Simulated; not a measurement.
# Au³⁺ in [Kr] 4d10 4f14 5s2 5p5 5d8 5f1: an all-electron calculation

What are the levels of the gold ion Au3+, how large are its shells, and how does its energy divide?

The numbers are computed with a radial shooting solver on a logarithmic mesh, Libxc functionals (Dirac Kohn-Sham, AM05, spin-unpolarised, spherical densities, finite nucleus; open shells fill j = l - 1/2 first), except any that are marked as measured or tabulated.

## (1) Starting point

```
element            : gold (Z = 79)
charge             : +3
electrons          : 76
configuration      : [Kr] 4d10 4f14 5s2 5p5 5d8 5f1
nuclear rms radius : 5.4371 fm
```

In the logs a row gives level, spin channel, occupation and eigenvalue; Etot, Ekin, Encl (electron-nucleus), Eh (Hartree) and Exc are energies, all in hartree; err is the last residual, it the number of iterations.

## (2) The run

Input:

```text
Z 79
configuration [Kr] 4d10 4f14 5s2 5p5 5d8 5f1
relativity Dirac
functional am05,am05
spin unpolarised
j_filling energy
nucleus finite rms 5.4371 fm
c 137.035999084
```

The program printed:

```text
1s1/2   1   2.0000       -2961.88852308
2s1/2   1   2.0000        -523.70395161
2p1/2   1   2.0000        -502.53241023
2p3/2   1   4.0000        -435.16108307
3s1/2   1   2.0000        -124.90191233
3p1/2   1   2.0000        -115.33230863
3p3/2   1   4.0000        -100.46777653
3d3/2   1   4.0000         -84.48489869
3d5/2   1   6.0000         -81.28687614
4s1/2   1   2.0000         -28.43195514
4p1/2   1   2.0000         -24.34516788
4p3/2   1   4.0000         -20.77224475
4d3/2   1   4.0000         -14.06184171
4d5/2   1   6.0000         -13.39588518
4f5/2   1   6.0000          -4.77747228
4f7/2   1   8.0000          -4.63678628
5s1/2   1   2.0000          -5.64317965
5p1/2   1   2.0000          -4.29576046
5p3/2   1   3.0000          -3.66015372
5d3/2   1   4.0000          -1.79910484
5d5/2   1   4.0000          -1.72404992
5f5/2   1   1.0000          -0.45252503
5f7/2   1   0.0000          -0.45116930
Etot -19028.26092706852
Ekin 21840.798822990502
Encl -47797.480632937804
Eh 7281.886164876569
Exc -353.4652819977837
err 8.196440284413815e-09
it 15
```

## (3) Radial structure

From the orbitals of this run (lengths in bohr):

```csv
level,occupation,energy (eV),<r>,outermost maximum (interpolated),90 % within,nodes
1s1/2,2,-80597,0.01688,0.0104,0.0309,0
2s1/2,2,-14250.7,0.07050,0.0604,0.110,1
2p1/2,2,-13674.6,0.05800,0.0445,0.0967,0
2p3/2,4,-11841.3,0.06655,0.0519,0.108,0
3s1/2,2,-3398.8,0.1834,0.170,0.270,2
3p1/2,2,-3138.4,0.1737,0.159,0.262,1
3p3/2,4,-2733.9,0.1893,0.174,0.283,1
3d3/2,4,-2299.0,0.1649,0.135,0.257,0
3d5/2,6,-2211.9,0.1696,0.139,0.263,0
4s1/2,2,-773.67,0.4072,0.383,0.585,3
4p1/2,2,-662.47,0.4095,0.381,0.595,2
4p3/2,4,-565.24,0.4437,0.412,0.644,2
4d3/2,4,-382.64,0.4519,0.405,0.675,1
4d5/2,6,-364.52,0.4631,0.415,0.691,1
5s1/2,2,-153.56,0.9194,0.846,1.31,4
4f5/2,6,-130.00,0.4937,0.373,0.792,0
4f7/2,8,-126.17,0.5006,0.377,0.804,0
5p1/2,2,-116.89,0.9876,0.892,1.43,3
5p3/2,3,-99.598,1.078,0.970,1.56,3
5d3/2,4,-48.956,1.356,1.15,2.03,2
5d5/2,4,-46.914,1.395,1.18,2.09,2
5f5/2,1,-12.314,3.607,3.08,5.55,1
5f7/2,0,-12.277,3.628,3.10,5.57,1
```

The radial density on a logarithmic grid:

```csv
r (bohr),4πr²ρ (e/bohr)
0.000634,5.309
0.00102,10.86
0.00163,21.36
0.00259,39.20
0.00415,66.25
0.00666,96.84
0.0107,114.2
0.0170,106.5
0.0272,105.4
0.0436,140.9
0.0699,131.2
0.111,122.7
0.178,120.9
0.286,76.79
0.458,76.85
0.729,27.48
1.17,15.22
1.87,3.671
3.00,0.4680
4.78,0.1636
```

Radial Coulomb (F) and exchange (G) integrals, eV:

```csv
integral,shells,value
F0,"5f5/2, 5f5/2",6.810
F2,"5f5/2, 5f5/2",3.441
F4,"5f5/2, 5f5/2",2.212
F6,"5f5/2, 5f5/2",1.608
F0,"5f5/2, 5d5/2",8.792
F2,"5f5/2, 5d5/2",2.608
F4,"5f5/2, 5d5/2",1.344
G1,"5f5/2, 5d5/2",2.150
G3,"5f5/2, 5d5/2",1.278
G5,"5f5/2, 5d5/2",0.891
```

X-ray form factor f at sin θ/λ (1/Å): 0.05: 75.13, 0.15: 69.95, 0.25: 62.99, 0.4: 52.69, 0.6: 42.22, 1: 28.51, 1.5: 18.97.

## (4) What came out

```
                        quantity                   value
                    total energy     -19028.2609 hartree
exchange-correlation share of it                  1.86 %
                            −T/E                  1.1478
          highest occupied level       5f5/2, -12.314 eV
    most extended occupied level  5f5/2, <r> = 3.61 bohr
 radius at density 0.001 e/bohr³               4.22 bohr
    maxima of the radial density                       4
```

What this shows: 5 principal shells are occupied and 4 maxima appear in the radial density; where shells overlap, one shows as a shoulder or not at all. −T/E is 1.148: with relativity the kinetic term as defined here no longer equals −E. This is not the tabulated ground configuration, so its levels and sizes aren't those of the ground state, and no measured value stands beside it.

Run time: the run behind this needed 0.19 s (wall time) on one thread (processor not recorded).
